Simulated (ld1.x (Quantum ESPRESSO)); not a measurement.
# Pseudopotential generation for europium: TM, LDA (PW92)

Task: generate the file, and judge it by its errors in other configurations, its logarithmic derivatives, its ghosts and its cutoff.

Program: ld1.x (Quantum ESPRESSO) 7.5. Reference atom: LDA (PW92), scalar-relativistic, spherical and spin-unpolarised. All values are calculated.

## 1. The atom and the settings

Typed settings, in words:

```json
{
 "element": "europium (Eu, Z = 63)",
 "type": "norm-conserving Troullier–Martins (Kleinman–Bylander form)",
 "frozen core": "[Xe]",
 "valence charge": "9",
 "reference configuration": "4f7 5d0 6s2 6p0",
 "partial waves": "6s (bound): rc 3.75 bohr; 6p (bound, empty): rc 3.20 bohr; 4f (bound): rc 1.55 bohr; 5d (bound, empty): rc 2.65 bohr",
 "local potential": "the d channel",
 "core correction": "not asked for"
}
```

## 2. The generation run

File Eu.in:

```
 &input
   title='Eu', zed=63., rel=1, dft='PW', iswitch=3,
   config='[Xe] 4f7 5d0 6s2 6p0',
   nld=4, rlderiv=4.05, eminld=-2.0, emaxld=5.0, deld=0.02
 /
 &inputp
   pseudotype=2, tm=.true., lloc=2,
   nlcc=.false.,
   file_pseudopw='Eu.UPF', file_wfcaegen='ae.wfc', file_wfcncgen='nc.wfc', file_beta='beta', file_chi='chi'
 /
4
6S  1  0   2.00   0.00  3.75  3.75  0.0
6P  2  1   0.00   0.00  3.20  3.20  0.0
4F  4  3   7.00   0.00  1.55  1.55  0.0
5D  3  2   0.00   0.00  2.65  2.65  0.0
 &test
   configts(1)='4f7 5d0 6s2 6p0'
 /
```

Started as:

```console
ld1.x < Eu.in > Eu.out
```

Output in Eu.out (without the banner and most projector matrices):

```text
     Program LD1 v.7.5
     --------------------------- All-electron run ----------------------------

     Eu
     scalar relativistic calculation

     atomic number is 63.00
     dft =PW   lsd =0 sic =0 latt =0  beta=0.20 tr2=1.0E-14
     Exchange-correlation= PW
                           (   1   4   0   0   0   0   0)
     mesh =1261 r(mesh) = 100.16965 a.u. xmin = -7.00 dx = 0.01250
     1 Ry =  13.60569312 eV, c = 137.03599908

     n l     nl                  e(Ry)          e(Ha)          e(eV)
     1 0     1S 1( 2.00)     -3551.8301     -1775.9150    -48325.1098
     2 0     2S 1( 2.00)      -583.3346      -291.6673     -7936.6710
     2 1     2P 1( 6.00)      -519.9545      -259.9773     -7074.3417
     3 0     3S 1( 2.00)      -128.3253       -64.1627     -1745.9549
     3 1     3P 1( 6.00)      -108.6015       -54.3007     -1477.5987
     4 0     4S 1( 2.00)       -25.4370       -12.7185      -346.0873
     4 1     4P 1( 6.00)       -18.9448        -9.4724      -257.7570
     3 2     3D 1(10.00)       -82.1746       -41.0873     -1118.0420
     5 0     5S 1( 2.00)        -3.2924        -1.6462       -44.7948
     5 1     5P 1( 6.00)        -1.7548        -0.8774       -23.8753
     4 2     4D 1(10.00)        -9.8999        -4.9500      -134.6952
     4 3     4F 1( 7.00)        -0.2145        -0.1072        -2.9177
     5 2     5D 1( 0.00)        -0.1259        -0.0629        -1.7125
     6 0     6S 1( 2.00)        -0.2767        -0.1383        -3.7646
     6 1     6P 1( 0.00)        -0.0914        -0.0457        -1.2436

     final scf error:  6.5E-15 reached in  37 iterations

     Etot =  -21673.361123 Ry,  -10836.680561 Ha, -294881.100381 eV

     Ekin =   23215.548818 Ry,   11607.774409 Ha,  315863.632894 eV
     Encl =  -52843.674938 Ry,  -26421.837469 Ha, -718974.824694 eV
     Eh   =    8423.955809 Ry,    4211.977905 Ha,  114613.757626 eV
     Exc  =    -469.190812 Ry,    -234.595406 Ha,   -6383.666205 eV

     normalization and overlap integrals

     s(1S/1S) =  1.000000  <r> =   0.0223  <r2> =    0.0007  r(max) =   0.0142
     s(2S/2S) =  1.000000  <r> =   0.0952  <r2> =    0.0107  r(max) =   0.0806
     s(2P/2P) =  1.000000  <r> =   0.0839  <r2> =    0.0086  r(max) =   0.0652
     s(3S/3S) =  1.000000  <r> =   0.2498  <r2> =    0.0713  r(max) =   0.2304
     s(3P/3P) =  1.000000  <r> =   0.2482  <r2> =    0.0714  r(max) =   0.2247
     s(4S/4S) =  1.000000  <r> =   0.5663  <r2> =    0.3621  r(max) =   0.5256
     s(4P/4P) =  1.000000  <r> =   0.5997  <r2> =    0.4093  r(max) =   0.5526
     s(3D/3D) =  1.000000  <r> =   0.2260  <r2> =    0.0601  r(max) =   0.1839
     s(5S/5S) =  1.000000  <r> =   1.3796  <r2> =    2.1448  r(max) =   1.2298
     s(5P/5P) =  1.000000  <r> =   1.6321  <r2> =    3.0372  r(max) =   1.4111
     s(4D/4D) =  1.000000  <r> =   0.6545  <r2> =    0.4974  r(max) =   0.5737
     s(4F/4F) =  1.000001  <r> =   0.9767  <r2> =    1.3448  r(max) =   0.5882
     s(5D/5D) =  1.000000  <r> =   3.3092  <r2> =   13.8159  r(max) =   2.1855
     s(6S/6S) =  1.000000  <r> =   4.2075  <r2> =   20.1456  r(max) =   3.5586
     s(6P/6P) =  1.000000  <r> =   5.9225  <r2> =   40.3344  r(max) =   4.9252

     ------------------------ End of All-electron run ------------------------

     --------------------- Generating NC pseudopotential ---------------------

      Generating local pot.: lloc=2, matching radius rcloc =   2.6500

      Wfc   6S  rcut= 3.788  Using Troullier-Martins method

      Wfc   6P  rcut= 3.180  Using Troullier-Martins method

      Wfc   4F  rcut= 1.540  Using Troullier-Martins method

     ------------------- End of pseudopotential generation -------------------

     [... the all-electron block is printed once more ...]


     Computing logarithmic derivative in   4.05778
     Computing logarithmic derivative in   4.05778
     Computing the partial wave expansion
     R is outside the sphere for l=    0 j= 0.00
     R is outside the sphere for l=    1 j= 0.00
       no projector for channel:   2
     R is outside the sphere for l=    3 j= 0.00

     ---------------------- Testing the pseudopotential ----------------------

     Eu
     scalar relativistic calculation

     atomic number is 63.00   valence charge is  9.00
     dft =PW   lsd =0 sic =0 latt =0  beta=0.20 tr2=1.0E-14
     mesh =1261 r(mesh) = 100.16965 xmin = -7.00 dx = 0.01250

     n l     nl             e AE (Ry)        e PS (Ry)    De AE-PS (Ry)
     4 3     4F   1( 7.00)       -0.21445       -0.21445       -0.00000
     3 2     5D   1( 0.00)       -0.12587       -0.12587       -0.00000
     1 0     6S   1( 2.00)       -0.27670       -0.27670        0.00000
     2 1     6P   1( 0.00)       -0.09140       -0.09140       -0.00000

     eps = 6.8E-15  iter =  6

     Etot =  -21673.361123 Ry,  -10836.680561 Ha, -294881.100381 eV
     Etotps =   -51.686367 Ry,     -25.843184 Ha,    -703.228849 eV

     Ekin =     161.653840 Ry,      80.826920 Ha,    2199.412534 eV
     Encl =    -132.433633 Ry,     -66.216817 Ha,   -1801.851375 eV
     Ehrt =      52.777967 Ry,      26.388983 Ha,     718.080817 eV
     Ecxc =     -10.066974 Ry,      -5.033487 Ha,    -136.968158 eV
     Epseu=    -123.617566 Ry,     -61.808783 Ha,   -1681.902667 eV

     ---------------------- End of pseudopotential test ----------------------
```

Run time: 2.3 s. Hardware: 1 thread of Neoverse-V2, shared host. (Generation and the later configuration tests together.)

Partial waves on a coarse radial grid (AE all-electron, PS pseudo):

| r (bohr) | 6p AE | 6p PS |
| --- | --- | --- |
| 0.188 | -0.0704 | 0.0072 |
| 0.375 | 0.0786 | 0.0267 |
| 0.562 | 0.0829 | 0.0534 |
| 0.750 | -0.0277 | 0.0807 |
| 0.938 | -0.1272 | 0.1023 |
| 1.125 | -0.1772 | 0.1151 |
| 1.312 | -0.1815 | 0.1197 |
| 1.500 | -0.1533 | 0.1192 |
| 1.688 | -0.1053 | 0.1178 |
| 1.875 | -0.0476 | 0.1190 |
| 2.062 | 0.0137 | 0.1256 |
| 2.250 | 0.0746 | 0.1399 |
| 2.438 | 0.1325 | 0.1634 |
| 2.625 | 0.1856 | 0.1962 |
| 2.812 | 0.2336 | 0.2355 |
| 3.000 | 0.2765 | 0.2765 |
| 3.188 | 0.3140 | 0.3140 |
| 3.375 | 0.3462 | 0.3462 |
| 3.562 | 0.3734 | 0.3734 |
| 3.750 | 0.3962 | 0.3962 |
| 3.938 | 0.4146 | 0.4146 |
| 4.125 | 0.4290 | 0.4290 |
| 4.312 | 0.4397 | 0.4397 |
| 4.500 | 0.4471 | 0.4471 |
| 4.688 | 0.4515 | 0.4515 |
| 4.875 | 0.4531 | 0.4531 |

## 3. Configuration tests

File Eu.test.in:

```
 &input
   title='Eu', zed=63., rel=1, dft='PW', iswitch=2,
   config='[Xe] 4f7 5d0 6s2 6p0'
 /
 &test
   file_pseudo='Eu.UPF', nconf=10,
   configts(1)='4f7 5d0 6s2 6p0',
   configts(2)='4f7 5d0 6s1 6p0',
   configts(3)='4f7 5d0 6s0 6p0',
   configts(4)='4f6 5d0 6s0 6p0',
   configts(5)='4f7 5d0 6s0 6p2',
   configts(6)='4f5 5d0 6s0 6p0',
   configts(7)='4f8 5d0 6s0 6p0',
   configts(8)='4f6 5d0 6s2 6p0',
   configts(9)='4f7 5d0 6s2 6p0', lsdts(9)=1,
   configts(10)='4f7 5d0 6s1 6p0', lsdts(10)=1
 /
```

Started as:

```console
ld1.x < Eu.test.in > Eu.test.out
```

Eu.test.out, the pseudopotential blocks, each with the warnings that came before it:

```text
     ---------------------- Testing the pseudopotential ----------------------

     Eu
     scalar relativistic calculation

     atomic number is 63.00   valence charge is  9.00
     dft =PW   lsd =0 sic =0 latt =0  beta=0.20 tr2=1.0E-14
     mesh =1261 r(mesh) = 100.16965 xmin = -7.00 dx = 0.01250

     n l     nl             e AE (Ry)        e PS (Ry)    De AE-PS (Ry)
     4 3     4F   1( 7.00)       -0.21445       -0.21445       -0.00000
     3 2     5D   1( 0.00)       -0.12587       -0.12587       -0.00000
     1 0     6S   1( 2.00)       -0.27670       -0.27670        0.00000
     2 1     6P   1( 0.00)       -0.09140       -0.09140       -0.00000

     eps = 5.6E-15  iter =  6

     Etot =  -21673.361122 Ry,  -10836.680561 Ha, -294881.100369 eV
     Etotps =   -51.686367 Ry,     -25.843184 Ha,    -703.228850 eV

     Ekin =     161.653840 Ry,      80.826920 Ha,    2199.412539 eV
     Encl =    -132.433634 Ry,     -66.216817 Ha,   -1801.851378 eV
     Ehrt =      52.777967 Ry,      26.388983 Ha,     718.080818 eV
     Ecxc =     -10.066974 Ry,      -5.033487 Ha,    -136.968158 eV
     Epseu=    -123.617566 Ry,     -61.808783 Ha,   -1681.902672 eV

     ---------------------- End of pseudopotential test ----------------------

     ---------------------- Testing the pseudopotential ----------------------

     Eu
     [...]
     n l     nl             e AE (Ry)        e PS (Ry)    De AE-PS (Ry)
     4 3     4F   1( 7.00)       -0.67492       -0.67271       -0.00221
     3 2     5D   1( 0.00)       -0.54173       -0.53681       -0.00492
     1 0     6S   1( 1.00)       -0.64583       -0.64152       -0.00430
     2 1     6P   1( 0.00)       -0.40275       -0.39721       -0.00554  !

     eps = 1.9E-15  iter = 11

     Etot =  -21672.903842 Ry,  -10836.451921 Ha, -294874.878758 eV
     Etotps =   -51.230449 Ry,     -25.615225 Ha,    -697.025771 eV
     dEtot_ae =       0.457280 Ry
     dEtot_ps =       0.455918 Ry,   Delta E=       0.001362 Ry

     [...]
     ---------------------- End of pseudopotential test ----------------------

     Warning: n=1, l=0 expected 0 nodes, found 1
     Warning: n=2, l=1 expected 0 nodes, found 1
     ---------------------- Testing the pseudopotential ----------------------

     Eu
     [...]
     n l     nl             e AE (Ry)        e PS (Ry)    De AE-PS (Ry)
     4 3     4F   1( 7.00)       -1.20862       -1.19435       -0.01427  !
     3 2     5D   1( 0.00)       -1.01304       -0.98022       -0.03282  !
     1 0     6S   1( 0.00)       -1.02694       -0.99874       -0.02820  !
     2 1     6P   1( 0.00)       -0.71703       -0.89393        0.17690  !

     eps = 6.2E-15  iter = 13

     Etot =  -21672.063311 Ry,  -10836.031655 Ha, -294863.442746 eV
     Etotps =   -50.403944 Ry,     -25.201972 Ha,    -685.780590 eV
     dEtot_ae =       1.297811 Ry
     dEtot_ps =       1.282424 Ry,   Delta E=       0.015388 Ry

     [...]
     ---------------------- End of pseudopotential test ----------------------

     Warning: n=4, l=3 expected 0 nodes, found 1
     ---------------------- Testing the pseudopotential ----------------------

     Eu
     [...]
     n l     nl             e AE (Ry)        e PS (Ry)    De AE-PS (Ry)
     4 3     4F   1( 6.00)       -2.45740       -2.63542        0.17802  !
     3 2     5D   1( 0.00)       -1.82003       -1.81774       -0.00229
     1 0     6S   1( 0.00)       -1.63385       -2.12105        0.48720  !
     2 1     6P   1( 0.00)       -1.23703       -1.23703        0.00000

     eps = 7.2E-15  iter =  7

     Etot =  -21670.246432 Ry,  -10835.123216 Ha, -294838.722857 eV
     Etotps =   -48.515788 Ry,     -24.257894 Ha,    -660.090922 eV
     dEtot_ae =       3.114690 Ry
     dEtot_ps =       3.170579 Ry,   Delta E=      -0.055890 Ry

     [...]
     ---------------------- End of pseudopotential test ----------------------

     ---------------------- Testing the pseudopotential ----------------------

     Eu
     [...]
     n l     nl             e AE (Ry)        e PS (Ry)    De AE-PS (Ry)
     4 3     4F   1( 7.00)       -0.40136       -0.42490        0.02353  !
     3 2     5D   1( 0.00)       -0.26724       -0.27120        0.00395
     1 0     6S   1( 0.00)       -0.38023       -0.38161        0.00138
     2 1     6P   1( 2.00)       -0.16980       -0.17119        0.00139

     eps = 9.1E-15  iter = 21

     Etot =  -21672.966029 Ry,  -10836.483014 Ha, -294875.724853 eV
     Etotps =   -51.291273 Ry,     -25.645637 Ha,    -697.853327 eV
     dEtot_ae =       0.395093 Ry
     dEtot_ps =       0.395094 Ry,   Delta E=      -0.000001 Ry

     [...]
     ---------------------- End of pseudopotential test ----------------------

     ---------------------- Testing the pseudopotential ----------------------

     Eu
     [...]
     n l     nl             e AE (Ry)        e PS (Ry)    De AE-PS (Ry)
     4 3     4F   1( 5.00)       -3.90499       -4.32041        0.41542  !
     3 2     5D   1( 0.00)       -2.74126       -2.80626        0.06499  !
     1 0     6S   1( 0.00)       -2.31948       -2.31948        0.00000
     2 1     6P   1( 0.00)       -1.84239       -1.84239        0.00000

     eps = 1.0E-16  iter =  7

     Etot =  -21667.076807 Ry,  -10833.538404 Ha, -294795.597915 eV
     Etotps =   -45.052926 Ry,     -22.526463 Ha,    -612.976282 eV
     dEtot_ae =       6.284314 Ry
     dEtot_ps =       6.633441 Ry,   Delta E=      -0.349127 Ry

     [...]
     ---------------------- End of pseudopotential test ----------------------

     BEWARE! Errors in PS-KS equations
     ---------------------- Testing the pseudopotential ----------------------

     Eu
     [...]
     n l     nl             e AE (Ry)        e PS (Ry)    De AE-PS (Ry)
     4 3     4F   1( 8.00)       -0.26531       -0.23169       -0.03362  !
     3 2     5D   1( 0.00)       -0.38259       -0.38358        0.00099
     1 0     6S   1( 0.00)       -0.53799       -0.54403        0.00605  !
     2 1     6P   1( 0.00)       -0.32414       -0.32414        0.00000

     eps = 5.3E-15  iter = 31

     Etot =  -21672.765905 Ry,  -10836.382953 Ha, -294873.002034 eV
     Etotps =   -51.058723 Ry,     -25.529362 Ha,    -694.689322 eV
     dEtot_ae =       0.595217 Ry
     dEtot_ps =       0.627644 Ry,   Delta E=      -0.032427 Ry

     [...]
     ---------------------- End of pseudopotential test ----------------------

     BEWARE! Errors in PS-KS equations
     Warning: n=3, l=2 expected 0 nodes, found 1
     ---------------------- Testing the pseudopotential ----------------------

     Eu
     [...]
     n l     nl             e AE (Ry)        e PS (Ry)    De AE-PS (Ry)
     4 3     4F   1( 6.00)       -1.26585       -1.64778        0.38193  !
     3 2     5D   1( 0.00)       -0.74765       -0.74765        0.00000
     1 0     6S   1( 2.00)       -0.75592       -1.12885        0.37293  !
     2 1     6P   1( 0.00)       -0.47407       -0.47407        0.00000

     eps = 1.3E-15  iter = 23

     Etot =  -21672.643063 Ry,  -10836.321531 Ha, -294871.330678 eV
     Etotps =   -12.144362 Ry,      -6.072181 Ha,    -165.232468 eV
     dEtot_ae =       0.718059 Ry
     dEtot_ps =      39.542005 Ry,   Delta E=     -38.823946 Ry

     [...]
     ---------------------- End of pseudopotential test ----------------------

     BEWARE! Errors in PS-KS equations
     ---------------------- Testing the pseudopotential ----------------------

     Eu
     [...]
     n l     nl             e AE (Ry)        e PS (Ry)    De AE-PS (Ry)
     4 3     4F   1( 7.00)       -0.31136       -0.31136        0.00000
     3 2     5D   1( 0.00)       -0.14329       -0.04299       -0.10030  !
     1 0     6S   1( 1.00)       -0.28411       -0.28494        0.00083
     2 1     6P   1( 0.00)       -0.09467       -0.09467        0.00000
     4 3     4F   2( 0.00)        0.00120        0.00120        0.00000
     3 2     5D   2( 0.00)       -0.09816       -0.02945       -0.06871  !
     1 0     6S   2( 1.00)       -0.26456       -0.23505       -0.02951  !
     2 1     6P   2( 0.00)       -0.08719       -0.08719        0.00000

     eps = 2.7E-24  iter =  4

     Etot =  -21673.947593 Ry,  -10836.973796 Ha, -294889.079708 eV
     Etotps =    -2.699505 Ry,      -1.349752 Ha,     -36.728635 eV
     dEtot_ae =      -0.586471 Ry
     dEtot_ps =      48.986862 Ry,   Delta E=     -49.573333 Ry

     [...]
     ---------------------- End of pseudopotential test ----------------------

     ---------------------- Testing the pseudopotential ----------------------

     Eu
     [...]
     n l     nl             e AE (Ry)        e PS (Ry)    De AE-PS (Ry)
     4 3     4F   1( 7.00)       -0.77281       -0.86688        0.09407  !
     3 2     5D   1( 0.00)       -0.57194       -0.57670        0.00476
     1 0     6S   1( 1.00)       -0.67168       -0.66577       -0.00591  !
     2 1     6P   1( 0.00)       -0.42158       -0.42009       -0.00149
     4 3     4F   2( 0.00)       -0.43506       -0.13052       -0.30454  !
     3 2     5D   2( 0.00)       -0.47801       -0.31892       -0.15909  !
     1 0     6S   2( 0.00)       -0.59178       -0.49721       -0.09457  !
     2 1     6P   2( 0.00)       -0.36083       -0.36083        0.00000

     eps = 1.8E-15  iter = 13

     Etot =  -21673.519001 Ry,  -10836.759500 Ha, -294883.248418 eV
     Etotps =   -53.103725 Ry,     -26.551862 Ha,    -722.512981 eV
     dEtot_ae =      -0.157879 Ry
     dEtot_ps =      -1.417357 Ry,   Delta E=       1.259479 Ry

     [...]
     ---------------------- End of pseudopotential test ----------------------
```


The tests as a table, with energies relative to 4f7 5d0 6s2 6p0. Spin-polarised rows fill open shells by Hund's rule and count from the unpolarised reference. A star marks tests that logged a warning.

```tsv
valence configuration	charge	ΔE all-electron (eV)	error AE − PS (meV)
4f7 5d0 6s1 6p0	+1	6.222	+19
4f7 5d0 6s0 6p0 *	+2	17.658	+209
4f6 5d0 6s0 6p0 *	+3	42.378	-760
4f7 5d0 6s0 6p2	0	5.376	0.0
4f5 5d0 6s0 6p0	+4	85.502	-4750
4f7 5d0 6s1 6p0 (spin-polarised)	+1	-2.148	+17136
```

## 4. Scattering by logarithmic derivatives

Taken from the files of the generation run. The phase is arctan(r·u′/u) with u = r·R, unwrapped, with energies in Ry. A pole is an energy at which the radial function vanishes at the test radius. The pseudo phase is shifted by a multiple of π to meet the all-electron one at the reference energy. Levels narrower than the energy grid can be missing from the poles. The last column is the largest difference on the grid between −1 and +1 Ry.

| channel | radius (bohr) | reference (Ry) | poles AE | poles PS | window around the reference with phases within 0.05 rad (Ry) | largest difference near zero (rad) |
| --- | --- | --- | --- | --- | --- | --- |
| s | 4.06 | -0.28 | 0.50, 4.20 | -1.75, 0.48, 3.05 | -1.7 to 1.3 | 0.015 |
| p | 4.06 | -0.09 | -1.74, 1.22 | -0.15, 1.50, 4.90 | -0.1 to 0.0 | 3.122 |
| d | 4.06 | -0.13 | 0.12, 2.62 | 0.12, 2.59 | below 4.0 | 0.005 |
| f | 4.06 | -0.21 | -0.21, 1.82, 4.78 | -0.21, 1.89 | below 0.7 | 0.070 |

Phases (rad) along the scan:

```csv
E (Ry),p AE,p PS,f AE,f PS
-2.00,1.362,1.379,1.410,1.411
-1.52,-1.768,1.345,1.391,1.391
-1.04,-1.838,1.285,1.364,1.364
-0.56,-1.967,1.150,1.316,1.316
-0.08,-2.540,-2.540,-1.870,-1.870
0.40,-4.294,-4.204,-2.123,-2.117
0.88,-4.625,-4.572,-3.626,-3.556
1.36,-4.740,-4.690,-4.535,-4.513
1.84,-4.828,-4.762,-4.719,-4.699
2.32,-4.960,-4.835,-4.844,-4.809
2.80,-5.504,-4.971,-5.116,-4.967
3.28,-7.375,-5.841,-7.159,-5.863
3.76,-7.681,-7.568,-7.681,-7.527
4.24,-7.773,-7.759,-7.790,-7.728
4.72,-7.822,-7.833,-7.848,-7.803
```

## 5. Plane-wave convergence, by spherical Bessel functions

A separate test, outside the generator: the pseudo-atom's Hamiltonian at the reference potential is diagonalised in spherical Bessel functions j_l(qr) that vanish at 20 bohr, with q² up to the cutoff.

All-electron valence levels (Ry): 6s -0.2767, 6p -0.0914, 4f -0.2145, 5d -0.1259. The lowest levels of each channel (Ry) by cutoff; the last column sums, over occupied levels, occupation times the distance from the level at 400 Ry. A positive value at high cutoff is not a bound level.

```
cutoff (Ry)     s #1     s #2     p #1     p #2     f #1     d #1  Σ f·Δε (mRy)
          8  -1.6149  -0.2765  -0.0924   0.0495   0.0949  -0.0974        2166.2
         21  -1.7473  -0.2767  -0.1554  -0.0912   0.0949  -0.1258        2165.7
         50  -1.7477  -0.2767  -0.1569  -0.0914   0.0949  -0.1259        2165.7
         90  -1.7477  -0.2767  -0.1570  -0.0914   0.0947  -0.1259        2164.3
        180  -1.7477  -0.2767  -0.1570  -0.0914  -0.2140  -0.1259           3.3
        260  -1.7477  -0.2767  -0.1570  -0.0914  -0.2144  -0.1259           0.6
        350  -1.7477  -0.2767  -0.1570  -0.0914  -0.2145  -0.1259           0.0
        400  -1.7477  -0.2767  -0.1570  -0.0914  -0.2145  -0.1259           0.0
```

The sum stays within 10 mRy from 180 Ry and within 1 mRy from 260 Ry. The sum leaves out empty levels, which can need more. Ghost test: ghost states, bound below the all-electron valence or empty levels of the same l: s at -23.8 eV, p at -2.14 eV.

## 6. Summary of results

| quantity | value |
| --- | --- |
| cutoffs for 10 and 1 mRy, occupied levels | 180 Ry and 260 Ry |
| bound ghosts | s at -23.78 eV, p at -2.14 eV |
| largest test error (AE − PS), unpolarised tests | -4750 meV, for 4f5 5d0 6s0 6p0 (3 tests unsolved) |
| largest phase difference near zero energy, channels read | 3.122 rad |

In words: A bound ghost (s, p) makes it unfit for use: electrons can fall into a state that the atom doesn't have. The worst unpolarised test, 4f5 5d0 6s0 6p0, is off by 4750 meV on 85.5 eV; by total energies transferability rates as poor. That test lies far up in energy; among those under 40 eV, nearer to bonding, the largest error is 209 meV. The spin-polarised tests miss by far more, up to 17136 meV (4f7 5d0 6s1 6p0). Of the tests 3 gave no usable energy difference, which is a warning in itself. The potential is very hard: the looser tolerance needs 180 Ry. The slowest occupied level is 4f: taken alone it needs 180 Ry to come within 1 mRy, against 8 Ry for 6s. Of the channels read, p scatters worst near zero energy, by up to 3.12 rad. A step near π is an extra or missing state, not a misfit of shape. The pseudo curves have poles with no partner nearby in the atom's: s at -1.75 Ry, p at -0.15 Ry.
